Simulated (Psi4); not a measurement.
# triplet SiHI3: levels of theory compared

We compute a comparison of 3 runs (U-wB97X-V/def2-SVP, UTPSSh/def2-SVP, UMP3/def2-SVP) of triplet SiHI3. 

The results are computed with Psi4 1.11.

## Step 1: The molecule

The species is SiHI3 (5 atoms), meant as a triplet with charge 0. As SMILES of the parent species, `I[SiH](I)I`. Geometry: relaxed at PBE0-D4/def2-TZVP. That shape belongs to the parent species and isn't relaxed for this state.

Bond lengths: I1–Si2 2.426 Å, Si2–I3 2.426 Å, Si2–I4 2.426 Å, Si2–H5 1.476 Å. Angles: I1–Si2–I3 110.6°, I1–Si2–I4 110.6°, I3–Si2–I4 110.6°, I1–Si2–H5 108.3°, I3–Si2–H5 108.3°, I4–Si2–H5 108.3°.

## Step 2: The energy at U-wB97X-V/def2-SVP (core potential) (run 1)

hi3si.xyz

```xyz
5
HI3Si
I     -1.426940    -0.066360     1.904060
Si     0.055860     0.151940    -0.003930
I      1.948980    -1.350390     0.209480
I     -1.142650    -0.272080    -2.070450
H      0.564740     1.536890    -0.039160
```

hi3si_ase.py

```python
import numpy as np
from ase.calculators.psi4 import Psi4
from ase.io import read

mol = read('hi3si.xyz')
calc = Psi4(atoms=mol, method='wb97x-v', basis='def2-SVP', memory='2200MB', num_threads=1, charge=0, multiplicity=3, label='calc', reference='uks')
calc.psi4.set_options({'puream': True, 'e_convergence': 1e-09, 'd_convergence': 1e-08, 'scf_type': 'pk', 'dft_radial_points': 99, 'dft_spherical_points': 590, 'maxiter': 100})
mol.calc = calc

print(f'energy: {mol.get_potential_energy():.6f} eV')
```

Command:

```bash
$ python hi3si_ase.py
```

calc.dat:

```text
[...]
    !!!  WARNING: ECP capability is in beta. Please check occupations closely.  !!!
[...]
  Running in c1 symmetry.
[...]
  Nuclear repulsion =  495.073381240465721
[...]
  Multiplicity = 3
[...]
  Nalpha       = 46
  Nbeta        = 44
[...]
    Number of basis functions: 101
[...]
   @UKS iter   1: -1182.68639652909928   -8.87894e+00   6.21246e-03 ADIIS/DIIS
[...]
   @UKS iter  36: -1182.95014884027933   -3.06954e-11   9.30881e-09 DIIS
[...]
   @S^2 Observed:                2.011990916E+00
[...]
    Orbital Energies [Eh]
    ---------------------
    Alpha Occupied:
       1A    -66.164753     2A     -6.968187     3A     -6.968156
       4A     -6.968151     5A     -5.432842     6A     -4.995505
       7A     -4.995473     8A     -4.995465     9A     -4.994989
      10A     -4.994960    11A     -4.994956    12A     -4.986039
      13A     -4.986008    14A     -4.986004    15A     -3.786521
      16A     -3.786520    17A     -3.780857    18A     -2.052210
      19A     -2.052177    20A     -2.052165    21A     -2.051725
      22A     -2.051698    23A     -2.051660    24A     -2.044073
      25A     -2.044063    26A     -2.044032    27A     -2.044032
      28A     -2.044024    29A     -2.044017    30A     -2.041671
      31A     -2.041641    32A     -2.041633    33A     -0.880775
      34A     -0.846930    35A     -0.846909    36A     -0.646059
[...]
  @UKS Final Energy: -1182.95014884027933
   => Energetics <=
    Nuclear Repulsion Energy =            495.0733812404657215
    One-Electron Energy =               -2943.3191167636141472
    Two-Electron Energy =                1327.2829110619143194
    DFT Exchange-Correlation Energy =     -62.3291013963121756
    Empirical Dispersion Energy =           0.0000000000000000
    VV10 Nonlocal Energy =                  0.3417770172671568
    Total Energy =                      -1182.9501488402793257
[...]
 Multipole Moments:
 ------------------------------------------------------------------------------------
     Multipole            Electronic (a.u.)      Nuclear  (a.u.)        Total (a.u.)
 ------------------------------------------------------------------------------------
 L = 1.  Multiply by 2.5417464519 to convert [e a0] to [Debye]
 Dipole X            :         -4.9884891            5.0348252            0.0463361
 Dipole Y            :        -13.5754999           13.7001009            0.1246010
 Dipole Z            :          0.3470483           -0.3502667           -0.0032183
 Magnitude           :                                                    0.1329767
[...]
```

The script printed:

```text
energy: -32189.713148 eV
```

Run time: 2.1 min. Hardware: 1 thread of Intel Xeon 6975P-C (Granite Rapids), shared host; peak memory 1.1 GiB.

## Step 3: Energy and gradient at UTPSSh/def2-SVP (core potential) (run 2)

calc.in

```
memory 2200 MB

molecule {
  0 3
  I
  Si 1 2.426268
  I 2 2.426199 1 110.60854
  I 2 2.426257 3 110.61847 1 -122.92157
  H 2 1.475902 3 108.3075 1 118.53402
  units angstrom
  symmetry c1
  no_reorient
  no_com
}

set globals {
  basis def2-SVP
  reference uks
  puream true
  e_convergence 1e-09
  d_convergence 1e-08
  scf_type pk
  dft_radial_points 99
  dft_spherical_points 590
  maxiter 100
}

energy_value, wavefunction = gradient('tpssh', return_wfn=True)
oeprop(wavefunction, 'LOWDIN_CHARGES', 'QUADRUPOLE', 'MULLIKEN_CHARGES', title='TPSSH')
```

Command:

```bash
$ psi4 -i calc.in -o calc.out -n 1
```

calc.out:

```text
[...]
    !!!  WARNING: ECP capability is in beta. Please check occupations closely.  !!!
[...]
  Running in c1 symmetry.
[...]
  Nuclear repulsion =  495.073411854407652
[...]
  Multiplicity = 3
[...]
  Nalpha       = 46
  Nbeta        = 44
[...]
    Number of basis functions: 101
[...]
   @UKS iter   1: -1182.51378020937227   -7.59910e+00   6.93489e-03 ADIIS/DIIS
[...]
   @UKS iter  19: -1182.81189034948443   -2.41016e-11   8.15525e-09 DIIS
[...]
   @S^2 Observed:                2.003523654E+00
[...]
  @UKS Final Energy: -1182.81189034948443
   => Energetics <=
    Nuclear Repulsion Energy =            495.0734118544076523
    One-Electron Energy =               -2943.2973411403290811
    Two-Electron Energy =                1344.7730814375102000
    DFT Exchange-Correlation Energy =     -79.3610425010733991
    Empirical Dispersion Energy =           0.0000000000000000
    VV10 Nonlocal Energy =                  0.0000000000000000
    Total Energy =                      -1182.8118903494844290
[...]
  -Total Gradient:
     Atom            X                  Y                   Z
    ------   -----------------  -----------------  -----------------
       1        0.005773296826    -0.003151876819     0.047900508297
       2        0.013643972509    -0.007437116212    -0.005133467764
       3        0.005783696678     0.043717532024    -0.019794415812
       4       -0.033574581545    -0.028627320411    -0.019824747043
       5        0.008333940737    -0.004526594128    -0.003139663759
[...]
 Multipole Moments:
 ------------------------------------------------------------------------------------
     Multipole            Electronic (a.u.)      Nuclear  (a.u.)        Total (a.u.)
 ------------------------------------------------------------------------------------
 L = 1.  Multiply by 2.5417464519 to convert [e a0] to [Debye]
 Dipole X            :         12.1012168          -12.1768290           -0.0756121
 Dipole Y            :         -6.5822971            6.6231871            0.0408900
 Dipole Z            :         -4.5566879            4.5850988            0.0284109
 Magnitude           :                                                    0.0905338
 L = 2.  Multiply by 1.3450342976 to convert [e a0^2] to [Debye ang]
 Quadrupole XX       :       -315.9867311          245.9354232          -70.0513079
 Quadrupole XY       :       -252.3977223          252.6934540            0.2957318
[...]
```

Run time: 62 s. Hardware: 1 thread of Intel Xeon 6975P-C (Granite Rapids), shared host; peak memory 1.1 GiB.

## Step 4: A single-point energy at UMP3/def2-SVP (core potential) (run 3)

hi3si.xyz is that of step 2.

calc.py

```python
import psi4

psi4.set_memory('2200 MB')
psi4.set_num_threads(1)
psi4.core.set_output_file('hi3si.out', False)

with open('hi3si.xyz') as f:
    atoms = ''.join(f.readlines()[2:])
molecule = psi4.geometry('0 3\n' + atoms + 'symmetry c1')

psi4.set_options({
    'reference': 'uhf',
    'puream': True,
    'e_convergence': 1e-09,
    'd_convergence': 1e-08,
    'scf_type': 'pk',
    'num_frozen_docc': 17,
    'maxiter': 100,
    'mp_type': 'conv',
})

result, w = psi4.energy("mp3/def2-SVP", return_wfn=True)
print(f'total energy {result:.8f} hartree = {result * 27.211386:.5f} eV')
```

Command:

```bash
$ python calc.py
```

hi3si.out:

```text
[...]
    !!!  WARNING: ECP capability is in beta. Please check occupations closely.  !!!
[...]
  Running in c1 symmetry.
[...]
  Nuclear repulsion =  495.073381240465721
[...]
  Multiplicity = 3
[...]
  Nalpha       = 46
  Nbeta        = 44
[...]
    Number of basis functions: 101
[...]
   @UHF iter   1: -1179.07703762975825   -9.62389e+00   5.29959e-03 DIIS/ADIIS
[...]
   @UHF iter  43: -1179.29861938833869   -6.13909e-12   6.29017e-09 DIIS
[...]
   @S^2 Observed:                2.033119175E+00
[...]
  @UHF Final Energy: -1179.29861938833869
   => Energetics <=
    Nuclear Repulsion Energy =            495.0733812404657215
    One-Electron Energy =               -2942.2262473330379180
    Two-Electron Energy =                1267.8542467042336739
    Total Energy =                      -1179.2986193883386932
  UHF NO Occupations:
  HONO-2 :   44  A 1.9950527
  HONO-1 :   45  A 1.0000000
[...]
 Multipole Moments:
 ------------------------------------------------------------------------------------
     Multipole            Electronic (a.u.)      Nuclear  (a.u.)        Total (a.u.)
 ------------------------------------------------------------------------------------
 L = 1.  Multiply by 2.5417464519 to convert [e a0] to [Debye]
 Dipole X            :         -4.9576996            5.0348252            0.0771256
 Dipole Y            :        -13.4914451           13.7001009            0.2086558
 Dipole Z            :          0.3449138           -0.3502667           -0.0053528
 Magnitude           :                                                    0.2225180
[...]
	SCS-MP2 Total Energy (a.u.)        : -1179.73260250427620
	SOS-MP2 Total Energy (a.u.)        : -1179.71732438498361
[...]
	SOS-PI-MP2 Total Energy (a.u.)     : -1179.74953246164864
[...]
	MP2 Total Energy (a.u.)            : -1179.76315874286183
[...]
	SCS-MP3 Total Energy (a.u.)        : -1179.73853954138553
[...]
	MP3 Total Energy (a.u.)            : -1179.78690689129917
[...]
```

Standard output:

```text
total energy -1179.78690689 hartree = -32103.63692 eV
```

It took 21 s on 1 thread of Intel Xeon 6975P-C (Granite Rapids), shared host; peak memory 0.75 GiB.

## Step 5: Overview of the runs

| run | level | task | frozen core orbitals | energy (Eh) | dipole moment (D) | HOMO energy (eV) | ⟨S²⟩ | wall time |
| --- | --- | --- | --- | --- | --- | --- | --- | --- |
| 1 | U-wB97X-V/def2-SVP (core potential) | energy | 0 | -1182.950149 | 0.34 | -5.13 | 2.012 | 2.1 min |
| 2 | UTPSSh/def2-SVP (core potential) | gradient | 0 | -1182.811890 | 0.23 | -3.05 | 2.004 | 62 s |
| 3 | UMP3/def2-SVP (core potential) | energy | 17 | -1179.786907 | – | -5.20 | 2.033 | 21 s |

## Step 6: Results

```
                                                         quantity           value
                                              run 3: total energy  -1179.78691 Eh
run 3: HOMO energy (Hartree–Fock orbitals) (highest over α and β)        -5.20 eV
 run 3: LUMO energy (Hartree–Fock orbitals) (lowest over α and β)        -4.38 eV
              run 3: correlation energy (17 core orbitals frozen)      -488.3 mEh
                         run 3: ⟨S²⟩ of the reference determinant           2.033
```

In words: Totals of different functionals can't be ranked against each other. All runs together took 3.5 min, the longest 2.1 min.
